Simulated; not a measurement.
# N on a two-dimensional sheet of GaO of the M2X2 type: a line through a two-coordinate scan, part 3 of 4

Aim: follow the energy of N on a two-dimensional sheet of GaO of the M2X2 type (4 atoms of substrate and one adsorbate in a 1 × 1 cell) along one coordinate, position of N5 along the long diagonal of the hexagonal surface cell, from above O3, with the other held at height of N5 above the plane of O3 = 1.93 Å.

DFT PBE+D3(BJ), scalar-relativistic, plane waves, PAW. Earlier steps stand in the parts before.

### Step 9. Grid point (3.56 Å, 1.93 Å)

Contents of input.yaml:

```yaml
crystal:
  lattice:
    - [3.0831937145, 0.0, 0.0]
    - [-1.5415968572, 2.6701240815, 0.0]
    - [0.0, 0.0, 20.9706664924]
  atoms:
    - { symbol: Ga, position: [0.0, 0.0, 0.3448307278] }
    - { symbol: Ga, position: [0.0, 0.0, 0.2259983633] }
    - { symbol: O, position: [0.3333333333, 0.6666666667, 0.3800864648] }
    - { symbol: O, position: [0.3333333333, 0.6666666667, 0.1907426262] }
    - { symbol: "N", position: [1.0, 0.0, 0.472119782], spin: 3.0 }
basis:
  ecutwfc: 420
kpoints:
  mp_grid: { grid: [9, 9, 1] }
hamiltonian:
  xc: pbe
  pseudopotentials: { kind: paw, paw: { folder: soft_1 } }
  dispersion: d3bj
scf:
  occupations: { method: gaussian, width: 0.05 }
output:
  forces: true
  eigenvalues: true
  populations: true
  write_density: true
  write_potential: true
  elf: true
  volumetric_format: npy
magnetization:
  spin_polarized: true
efield:
  axis: 3
  dipole_correction: true
  ramp_width: 0.04
```

On the command line:

```
> dft run input.yaml --threads 1 --pin off --max-ram 3072MiB --backend cpu --events-out ev --progress --plain --runs-dir out
```

Output:

```text
Warning: RAYON_NUM_THREADS=1 ignored (pool sized by the plan → 1); use --threads N
Engine: dft, aarch64-unknown-linux-gnu
Pseudopotentials: kind: paw
Pseudopotential: Ga, paw, valence charge 13, recommended cutoff 420 eV (normal), <dir>
Pseudopotential: O, paw, valence charge 6, recommended cutoff 420 eV (normal), <dir>
Pseudopotential: N, paw, valence charge 5, recommended cutoff 420 eV (normal), <dir>
Functional definition: PBE
  parameter kappa = 0.804
  parameter beta = 0.06672455060314922
  exchange = pbe_x(kappa = kappa, mu = beta*pi^2/3)
  correlation = pbe_c(beta = beta)
Crystal: 5 atoms, lattice volume = 172.641 Å³
Basis set: ecut = 420 eV, 3371 PW (Γ), exchange–correlation on 48×48×288 points (8 copies of the dense FFT grid, shifted against one another)
Bands: 28, of which v1, the nominal top of the filled ones, is band 22 counted from 1 (21 counted from 0)
Symmetry: 6 space group operations
k-points: 12 of 81 (time reversal used)
Non-local potential: Ga, projectors of the file, l = 0: 2, l = 1: 2, l = 2: 3, l = 3: 1
Non-local potential: O, projectors of the file, l = 0: 2, l = 1: 2, l = 2: 1
Non-local potential: N, projectors of the file, l = 0: 2, l = 1: 2, l = 2: 1
PAW form: soft (Blöchl's): semilocal exchange-correlation on the pseudo side does not see the compensation charge
PAW one-centre angular grid: Ga, 590 points (default); XC on 64 Gauss nodes
PAW one-centre angular grid: O, 110 points (default); XC on 64 Gauss nodes
PAW one-centre angular grid: N, 110 points (default); XC on 64 Gauss nodes
Initial density: superposition of atomic densities (neutral atoms: chi_scale 0, normalization atom)
Starting moments: Σ|m| = 3 μB on 1 of 5 sites
Initial wavefunctions: pseudopotential atomic-orbital guess
Functional: x = pbe(κ = 0.804, μ = 0.2195149727645171), c = pbe(β = 0.06672455060314922)
SCF iter   1: F=—  HF=-9083.821657 eV  |F-HF|=—  |Δ(HF+E_count)|=         —  Δρ=4.30e-2 (↑4.30e-2 ↓4.06e-2)  dr2=1.21e1  dr2_m=1.90e-2  M=3.000 μB ∫|m|=3.003 μB  β_m=0.30  ethr=3.10e-3  p=-0.000 e·Å  D=-1.92e-6 V/Å  ΔV_dip=0.00 eV  dr2_dipole=1.72e-3  V_vac-E_F(+/−)=7.57/7.57 eV  ⟨swp⟩=7.9  Hψ=3136  notcnv=0
efield: sawtooth ramp at fractional position 0.8114 (placed from the atoms, in the widest stretch of the axis that holds none; the zero of the levels goes with the place), width 0.0400; the density the first Hamiltonian is built on has a dipole p = -0.000 e·Å; the dipole correction subtracts the counter field D = -1.92e-6 V/Å, which shifts the + side's vacuum level by +0.00 eV against the − side's; the planar-averaged density in the ramp window peaks in size at 3.5e-6 e/Å³
preconditioner: auto → none  [insulator: Δε(μ)=0.974 eV  Ē_g=15.453 eV  σ=0.050 eV  W_gap=1.00  n_scr=14 (ndim 8)  ℏωp=18.5 eV  f_vac=0.586  D(μ)=0.00/eV (n_scr^D=0)  ε∞_Penn≈2.4]
SCF iter   2: F=—  HF=-9080.960428 eV  |F-HF|=—  |Δ(HF+E_count)|=    2.86e0  Δρ=1.57e-2 (↑1.49e-2 ↓1.57e-2)  dr2=8.52e-1  dr2_m=1.31e-2  M=3.000 μB ∫|m|=3.003 μB  β_m=0.30  ethr=3.10e-3  p=0.017 e·Å  D=1.80e-2 V/Å  ΔV_dip=-0.38 eV  dr2_dipole=2.56e-3  V_vac-E_F(+/−)=6.99/7.36 eV  ⟨swp⟩=3.0  Hψ=1644  notcnv=0  defer=48  κ⁻¹=1.0e0(r=1)
SCF iter   3: F=—  HF=-9080.858177 eV  |F-HF|=—  |Δ(HF+E_count)|=   1.02e-1  Δρ=9.66e-3 (↑9.62e-3 ↓9.66e-3)  dr2=2.79e-1  dr2_m=7.58e-3  M=3.000 μB ∫|m|=3.004 μB  β_m=0.30  ethr=1.98e-3  p=-0.002 e·Å  D=-2.10e-3 V/Å  ΔV_dip=0.04 eV  dr2_dipole=2.53e-4  V_vac-E_F(+/−)=6.78/6.74 eV  ⟨swp⟩=2.3  Hψ=991  notcnv=0  defer=52  κ⁻¹=1.4e-2(r=2)
SCF iter   4: F=—  HF=-9080.852011 eV  |F-HF|=—  |Δ(HF+E_count)|=   6.17e-3  Δρ=4.82e-3 (↑4.47e-3 ↓4.82e-3)  dr2=4.37e-2  dr2_m=4.77e-3  M=3.000 μB ∫|m|=3.004 μB  β_m=0.30  ethr=6.48e-4  p=-0.015 e·Å  D=-1.62e-2 V/Å  ΔV_dip=0.34 eV  dr2_dipole=4.36e-4  V_vac-E_F(+/−)=6.67/6.33 eV  ⟨swp⟩=2.5  Hψ=1034  notcnv=0  defer=52  κ⁻¹=2.7e-3(r=3)
SCF iter   5: F=—  HF=-9080.861990 eV  |F-HF|=—  |Δ(HF+E_count)|=   9.98e-3  Δρ=2.30e-3 (↑1.94e-3 ↓2.30e-3)  dr2=1.94e-2  dr2_m=2.56e-3  M=3.000 μB ∫|m|=3.005 μB  β_m=0.30  ethr=1.02e-4  p=-0.029 e·Å  D=-3.07e-2 V/Å  ΔV_dip=0.64 eV  dr2_dipole=3.72e-3  V_vac-E_F(+/−)=6.72/6.07 eV  ⟨swp⟩=2.6  Hψ=940  notcnv=0  defer=52  κ⁻¹=2.5e-3(r=4)
SCF iter   6: F=—  HF=-9080.863444 eV  |F-HF|=—  |Δ(HF+E_count)|=   1.45e-3  Δρ=1.34e-3 (↑1.34e-3 ↓1.28e-3)  dr2=3.18e-3  dr2_m=1.63e-3  M=3.000 μB ∫|m|=3.006 μB  β_m=0.30  ethr=4.51e-5  p=-0.016 e·Å  D=-1.69e-2 V/Å  ΔV_dip=0.35 eV  dr2_dipole=4.85e-4  V_vac-E_F(+/−)=6.63/6.27 eV  ⟨swp⟩=2.1  Hψ=869  notcnv=0  defer=52  κ⁻¹=2.8e-4(r=5)
SCF iter   7: F=—  HF=-9080.864968 eV  |F-HF|=—  |Δ(HF+E_count)|=   1.52e-3  Δρ=8.19e-4 (↑8.19e-4 ↓7.67e-4)  dr2=2.83e-4  dr2_m=8.47e-4  M=3.000 μB ∫|m|=3.006 μB  β_m=1.20  ethr=7.39e-6  p=-0.021 e·Å  D=-2.16e-2 V/Å  ΔV_dip=0.45 eV  dr2_dipole=5.98e-7  V_vac-E_F(+/−)=6.67/6.22 eV  ⟨swp⟩=2.1  Hψ=834  notcnv=0  defer=52
Mixer restart at iter 7: flushing history
spin-set hold released at iteration 7 (site moments contracting): the magnetisation degrees of freedom join the quasi-Newton model from the next iteration; the mixer history was flushed
SCF iter   8: F=—  HF=-9080.865940 eV  |F-HF|=—  |Δ(HF+E_count)|=   9.72e-4  Δρ=2.26e-4 (↑2.16e-4 ↓2.26e-4)  dr2=1.46e-4  dr2_m=6.76e-6  M=3.000 μB ∫|m|=3.008 μB  β_m=1.20  ethr=6.58e-7  p=-0.021 e·Å  D=-2.20e-2 V/Å  ΔV_dip=0.46 eV  dr2_dipole=1.45e-5  V_vac-E_F(+/−)=6.68/6.22 eV  ⟨swp⟩=2.0  Hψ=1158  notcnv=0  defer=52  κ⁻¹=1.0e0(r=1)
density mixer auto → broyden: gapped, with few screened modes (density of states about μ 0.24 of a free-electron gas's, 14 screened modes)
SCF iter   9: F=—  HF=-9080.866096 eV  |F-HF|=—  |Δ(HF+E_count)|=   1.57e-4  Δρ=1.54e-4 (↑1.54e-4 ↓1.50e-4)  dr2=8.65e-5  dr2_m=4.17e-7  M=3.000 μB ∫|m|=3.008 μB  β_m=1.20  ethr=3.40e-7  p=-0.023 e·Å  D=-2.36e-2 V/Å  ΔV_dip=0.50 eV  dr2_dipole=6.72e-6  V_vac-E_F(+/−)=6.70/6.20 eV  ⟨swp⟩=2.0  Hψ=746  notcnv=0  defer=52  κ⁻¹=1.5e-1(r=2)
SCF iter  10: F=—  HF=-9080.866227 eV  |F-HF|=—  |Δ(HF+E_count)|=   1.30e-4  Δρ=1.18e-4 (↑1.18e-4 ↓1.11e-4)  dr2=5.12e-5  dr2_m=3.30e-7  M=3.000 μB ∫|m|=3.008 μB  β_m=1.20  ethr=2.01e-7  p=-0.022 e·Å  D=-2.29e-2 V/Å  ΔV_dip=0.48 eV  dr2_dipole=6.98e-6  V_vac-E_F(+/−)=6.69/6.21 eV  ⟨swp⟩=1.8  Hψ=683  notcnv=0  defer=52  κ⁻¹=3.4e-2(r=3)
SCF iter  11: F=—  HF=-9080.866305 eV  |F-HF|=—  |Δ(HF+E_count)|=   7.83e-5  Δρ=5.24e-5 (↑4.99e-5 ↓5.24e-5)  dr2=6.66e-6  dr2_m=1.40e-7  M=3.000 μB ∫|m|=3.008 μB  β_m=1.20  ethr=1.19e-7  p=-0.022 e·Å  D=-2.35e-2 V/Å  ΔV_dip=0.49 eV  dr2_dipole=1.41e-7  V_vac-E_F(+/−)=6.70/6.20 eV  ⟨swp⟩=2.1  Hψ=878  notcnv=0  defer=52  κ⁻¹=1.0e-2(r=4)
SCF iter  12: F=—  HF=-9080.866331 eV  |F-HF|=—  |Δ(HF+E_count)|=   2.57e-5  Δρ=1.50e-5 (↑1.45e-5 ↓1.50e-5)  dr2=7.34e-7  dr2_m=1.49e-8  M=3.000 μB ∫|m|=3.008 μB  β_m=1.20  ethr=1.55e-8  p=-0.022 e·Å  D=-2.36e-2 V/Å  ΔV_dip=0.49 eV  dr2_dipole=2.19e-10  V_vac-E_F(+/−)=6.70/6.20 eV  ⟨swp⟩=2.0  Hψ=1129  notcnv=0  defer=52  κ⁻¹=5.0e-4(r=5)
SCF iter  13: F=—  HF=-9080.866333 eV  |F-HF|=—  |Δ(HF+E_count)|=   2.55e-6  Δρ=3.72e-6 (↑3.70e-6 ↓3.72e-6)  dr2=5.54e-8  dr2_m=1.29e-9  M=3.000 μB ∫|m|=3.008 μB  β_m=1.20  ethr=2.33e-10  p=-0.022 e·Å  D=-2.35e-2 V/Å  ΔV_dip=0.49 eV  dr2_dipole=1.91e-9  V_vac-E_F(+/−)=6.70/6.20 eV  ⟨swp⟩=15.6  Hψ=5901  notcnv=0  κ⁻¹=9.5e-5(r=6)
SCF iter  14: F=-9080.866334 eV  HF=-9080.866334 eV  |F-HF|=8.83e-8  |Δ(HF+E_count)|=   2.06e-7  Δρ=2.08e-6 (↑1.86e-6 ↓2.08e-6)  dr2=1.29e-8  dr2_m=3.84e-10  M=3.000 μB ∫|m|=3.008 μB  ethr=1.29e-10  p=-0.022 e·Å  D=-2.35e-2 V/Å  ΔV_dip=0.49 eV  dr2_dipole=1.31e-10  V_vac-E_F(+/−)=6.70/6.20 eV  ⟨swp⟩=8.5  Hψ=4200  notcnv=0
SCF 1 converged in 14 iterations: F = -9080.866334 eV  dr2 = 1.29e-8
WARN: The output density's exchange-correlation potential varies sharply where the density is thin. Do not read a vacuum level from v_tot or v_xc, or from such a field of the output density. On a cell that repeats whose density bears no net charge and no dipole along the vacuum's axis use v_es (v_loc + v_h of the components); under efield.dipole_correction with no amplitude use v_es + v_field, which holds any external_charges[].barrier, or the levels of the report's work_function block, which leave it out; under a non-zero efield.amplitude the vacuum is tilted and has no level; on a cell that repeats and bears such a dipole with no correction it is tilted too, and efield.dipole_correction with no amplitude gives each side of its ramp a level where efield: is served; in a cell that repeats whose density bears a net charge (total_charge, or a fill off its count) it is curved and has none; of a slab under crystal.periodic whose density bears no net charge use v_es, which has a level on each side, short of where the two are joined; of another it falls or rises all the way out and has none; of a slab beside external_charges read slab_vacuum_level instead, which it has where they leave it neutral. The grid or the basis barely resolves most such structure, and the values can differ between equally converged runs; as a rule a tighter scf.convergence.dr2_threshold does not remove it. Where the density itself ripples (under the LDA too) a higher basis.ecutwfc lessens it. The files hold the spikes' plane waves up to the density's cutoff. Files: v_tot_of_output_density and the like, and their columns of v_z.tsv (output.write_potential); v_xc_of_output_density and the like, and their columns of v_comp_z.tsv (output.write_potential_components). Measured: with its Gaussian average of σ = 0.25 Å subtracted twice, the exchange-correlation potential is over 0.1 eV at 531 of the grid points where the equally averaged density (valence and model cores) is under 1e-3 e/Å³, and 0.427 eV at the most among them, at an averaged density of 9.4e-7 e/Å³. The input density's (outcome.potential() and, of a run that writes arrays, v_tot and v_xc) is over 0.1 eV, so measured, at 221 points of its own thin density, 0.265 eV at the most. See output.write_potential in the manual, Limitations
this state was not tested for a lower state beside it, because the mixer in use, unlike msr1, does not test its closes by its own steps (another_mixer; see scf.mixing.algorithm and scf.lower_state_search)
SCF converged after 14 iterations
Magnetization: 3.0000 μB (23.0000 up, 20.0000 down)
Absolute magnetization: 3.0072 μB (∫|ρ↑−ρ↓|, with the PAW one-centre terms)
Spin contamination: 0.0035 ħ² per cell (⟨S²⟩ above its minimum at these occupations)
Per-site moments (μB) at R_I (Å): [(0.003964644637492666, 0.7950997862758568), (0.0031923228305366894, 0.7950997866076599), (0.0865369561496962, 0.7950997862758568), (0.011096011051186898, 0.7950997866076599), (2.5478694886000013, 1.0830457925882828)]
Free energy (F): -9080.866334 eV
Harris-Foulkes:  -9080.866334 eV  (|F-HF|=8.83e-8)
Internal energy: -9080.866334 eV  (E = F + TS)
E sigma→0 (E₀):  -9080.866334 eV
Fermi energy:    -1.454631 eV
Dipole field:    D = -0.023549 V/Å  (p = -0.022468 e·Å, saw-weighted, corrected)
Work function:   Φ+ = 6.6962 eV   Φ− = 6.2024 eV
Levels:          The Fermi level and band energies are counted from a zero that moves with the ramp; work functions are not
--- Per-component energies (eV) ---
  E_band       = -506.397248
  E_kinetic    = 677.605228
  E_local      = -36577.679771  (includes V_loc(G=0)·N_el)
  E_nonlocal   = -37.695881
  E_hartree    = 18363.813023
  E_xc         = -324.223134
  E_vxc        = -363.302735  (∫ρ·V_xc dr)
  E_paw        = -4442.645727  (= ΣΔE_a)
  E_vpaw       = -932.441724  (= ΣTr[D̂ρ^β])
  E_aug_tail   = 0.001840  (compensation charges beyond the density's cutoff)
  E_efield     = 0.000265  (sawtooth field / dipole correction)
  E_vefield    = -0.515633  (∫n·V_field dr)
  E_ewald      = 13260.655819
  E_disp       = -0.697993  (pairwise vdW)
  E_smearing   = -0.000000  (= −TS)
  E_closure    = -0.000000  (closes the sum)
  Σ components = -9080.866334   (vs F -9080.866334, Δ=0.00e0)
--- Forces (eV/Å), atoms counted from 1 ---
  atom   1  Ga    -0.00000000    -0.00000000     0.11453806
  atom   2  Ga    -0.00000000     0.00000000    -0.02315368
  atom   3  O      0.00000000    -0.00000000    -0.62262678
  atom   4  O      0.00000000     0.00000000     0.01382445
  atom   5  N     -0.00000000     0.00000000     0.51740072
  max |Σ_I F_I| component: 1.72e-5 eV/Å
--- Band table (eV; the first three rows and the last of 24) ---
  k-point 0 ↑: bands = ["-21.0095", "-20.8605", "-15.8999", "-15.8999", "-15.8646", "-15.8568", "-15.8568", "-15.6262", "-15.6262", "-15.5261", "-15.4865", "-15.4865", "-15.0024", "-8.8847", "-5.6843", "-4.2890", "-4.2890", "-4.1748", "-4.1748", "-3.9624", "-2.3453", "-1.9823", "-1.9823", "-0.0796", "2.7191", "4.5389", "4.8201", "5.6742"]
  k-point 1 ↑: bands = ["-20.9375", "-20.7941", "-15.9002", "-15.8749", "-15.8335", "-15.8305", "-15.8204", "-15.6394", "-15.6270", "-15.5287", "-15.4891", "-15.4535", "-14.9481", "-8.7297", "-5.7035", "-5.1003", "-4.7597", "-4.4274", "-4.3045", "-3.4854", "-2.4565", "-2.0326", "-2.0275", "0.4280", "3.1830", "4.7940", "5.0612", "5.9202"]
  k-point 2 ↑: bands = ["-20.7550", "-20.6266", "-15.8737", "-15.8175", "-15.7645", "-15.7615", "-15.7377", "-15.6370", "-15.6212", "-15.5296", "-15.4939", "-15.3611", "-14.8053", "-8.4301", "-6.5516", "-5.9310", "-5.1426", "-4.7645", "-4.6212", "-3.1832", "-2.9830", "-2.1441", "-2.0233", "1.4645", "3.6898", "4.9718", "5.5554", "5.7852"]
  k-point 11 ↓: bands = ["-20.2317", "-20.2076", "-15.8258", "-15.7610", "-15.7050", "-15.6680", "-15.6315", "-15.5862", "-15.5479", "-15.3821", "-14.9667", "-14.8735", "-10.2247", "-8.4576", "-7.8357", "-7.2204", "-6.8430", "-4.8116", "-4.3623", "-2.2627", "0.3261", "0.6413", "1.1749", "1.5848", "3.5411", "4.4943", "5.7431", "7.3370"]
--- Löwdin populations: 5 sites ---
  site symbol       q [e]    m [muB]
     0     Ga     12.3708     0.0055
     1     Ga     12.2870     0.0148
     2      O      6.6032     0.0864
     3      O      6.6451     0.0126
     4      N      4.9857     2.8772
  spilling = 0.002514 (of n_electrons = 43.000000)
```

Run time: 20 s. Hardware: 1 thread of Arm Neoverse V1, shared host; peak memory 0.41 GiB.

From the log: gap on the mesh 1.05 eV; ionisation potential 7.22 eV (top face), 6.73 eV (bottom face); electron affinity 6.17 eV (top face), 5.68 eV (bottom face); dipole along +c -0.022 e·Å per cell.

Plane-averaged electrostatic potential energy of an electron across the slab, counted from the valence-band top:

(z (Å), V (eV)): (0.00, 6.73), (0.29, 6.73), (0.58, 6.73), (0.87, 6.73), (1.17, 6.73), (1.75, 6.72), (2.04, 6.70), (2.33, 6.65), (2.62, 6.52), (2.91, 6.15), (3.20, 5.13), (3.50, 1.06), (3.79, -4.74), (4.08, -8.18), (4.37, -4.67), (4.95, 1.33), (5.24, -0.87), (5.53, -0.36), (5.83, 2.08), (6.12, 2.21), (6.41, -0.09), (6.70, -0.98), (6.99, 1.13), (7.28, 1.48), (7.57, -4.08), (8.16, -5.29), (8.45, 0.48), (8.74, 4.80), (9.03, 5.38), (9.32, 3.43), (9.61, -0.68), (9.90, -2.59), (10.19, -0.50), (10.49, 3.82), (10.78, 6.20), (11.36, 7.09), (11.65, 7.17), (11.94, 7.20), (12.23, 7.22), (12.52, 7.22), (12.82, 7.22), (13.11, 7.22), (13.40, 7.22), (13.69, 7.22), (13.98, 7.22), (14.56, 7.22), (14.85, 7.22), (15.15, 7.22), (15.44, 7.22), (15.73, 7.22)

By site:

```tsv
atom	moment in the atom's sphere (μB)	Löwdin electrons
Ga1	0.00	12.37
Ga2	0.00	12.29
O3	0.09	6.60
O4	0.01	6.65
N5	2.55	4.99
```

Density in a lattice plane of the grid's cell (edges 3.08 and 20.97 Å, at 1.000 of the third edge), which holds Ga and N.

Ten even steps from ' ' (0.00 e/Å³) to '@' (41.84 e/Å³):
```
            
            
            
            
            
            
            
            
            
            
            
            
@@..      ..
            
..          
            
            
            
            
            
```
Columns run along the first of these edges and rows up along the second, over one cell in 6 and 20 even steps from the bottom left corner. Atoms in the plane (fractional): Ga at (0.00, 0.34), Ga at (0.00, 0.23), N at (0.00, 0.47).

ELF in the same plane.

Values, 12 rows by 6 columns:
```
0.00 0.00 0.00 0.00 0.00 0.00
0.00 0.00 0.00 0.00 0.00 0.00
0.00 0.00 0.00 0.00 0.00 0.00
0.00 0.00 0.00 0.00 0.00 0.00
0.03 0.02 0.00 0.00 0.00 0.02
0.85 0.87 0.56 0.02 0.56 0.87
0.27 0.13 0.09 0.25 0.09 0.13
0.00 0.12 0.20 0.18 0.20 0.12
0.10 0.23 0.22 0.11 0.22 0.23
0.09 0.11 0.37 0.56 0.37 0.11
0.00 0.00 0.00 0.01 0.00 0.00
0.00 0.00 0.00 0.00 0.00 0.00
```
Columns run along the first of these edges and rows up along the second, over one cell in 6 and 12 even steps from the bottom left corner. Atoms in the plane (fractional): Ga at (0.00, 0.34), Ga at (0.00, 0.23), N at (0.00, 0.47).

Both are smooth fields of the valence electrons: close to the nuclei they are not physical.

Spin density (up less down) in a lattice plane of the grid's cell (edges 3.08 and 20.97 Å, at 1.000 of the third edge), which holds Ga and N.

Ten even steps from '0' (0.00 e/Å³) to '9' (1.34 e/Å³):
```
000000
000000
000000
000000
000000
000000
000000
000000
000000
620002
940004
000000
000000
000000
000000
000000
000000
000000
000000
000000
```
Columns run along the first of these edges and rows up along the second, over one cell in 6 and 20 even steps from the bottom left corner. Atoms in the plane (fractional): Ga at (0.00, 0.34), Ga at (0.00, 0.23), N at (0.00, 0.47).

Outside the cores ELF peaks at 0.89 in the shell around N, 0.7 Å from N; 0.88 beside O, off the lines to its neighbours, 0.6 Å from O; 0.87 in the shell around O, 0.6 Å from O.

### Step 10. Point (4.15 Å, 1.93 Å)

Changes to input.yaml since step 9:

```diff
@@ -10,3 +10,3 @@
     - { symbol: O, position: [0.3333333333, 0.6666666667, 0.1907426262] }
-    - { symbol: "N", position: [1.0, 0.0, 0.472119782], spin: 3.0 }
+    - { symbol: "N", position: [1.1111111111, -0.1111111111, 0.472119782], spin: 3.0 }
 basis:
@@ -25,6 +25,2 @@
   populations: true
-  write_density: true
-  write_potential: true
-  elf: true
-  volumetric_format: npy
 magnetization:
```

On the command line:

```
> dft run input.yaml --threads 1 --pin off --max-ram 3072MiB --backend cpu --events-out ev --progress --plain --runs-dir out
```

Output, shortened:

```text
[...]
this state was not tested for a lower state beside it, because the mixer in use, unlike msr1, does not test its closes by its own steps (another_mixer; see scf.mixing.algorithm and scf.lower_state_search)
SCF converged after 14 iterations
Magnetization: 3.0000 μB (23.0000 up, 20.0000 down)
Absolute magnetization: 3.0077 μB (∫|ρ↑−ρ↓|, with the PAW one-centre terms)
[...]
  atom   4  O      0.00137945    -0.00079643     0.01940765
  atom   5  N     -0.32165107     0.18570533     0.83682463
[...]
--- Band table (eV; the first three rows and the last of 50) ---
[...]
--- Löwdin populations: 5 sites ---
  site symbol       q [e]    m [muB]
     0     Ga     12.3688     0.0111
     1     Ga     12.2870     0.0199
     2      O      6.5944     0.0883
     3      O      6.6450     0.0157
     4      N      4.9969     2.8603
  spilling = 0.002509 (of n_electrons = 43.000000)
```

Run time: 36 s. Hardware: 1 thread of Arm Neoverse V1, shared host; peak memory 0.46 GiB.

Read from this run: gap on the mesh 0.67 eV (a mesh can miss band crossings, so it may be none); dipole along +c -0.035 e·Å per cell.

[end of part 3 of 4]
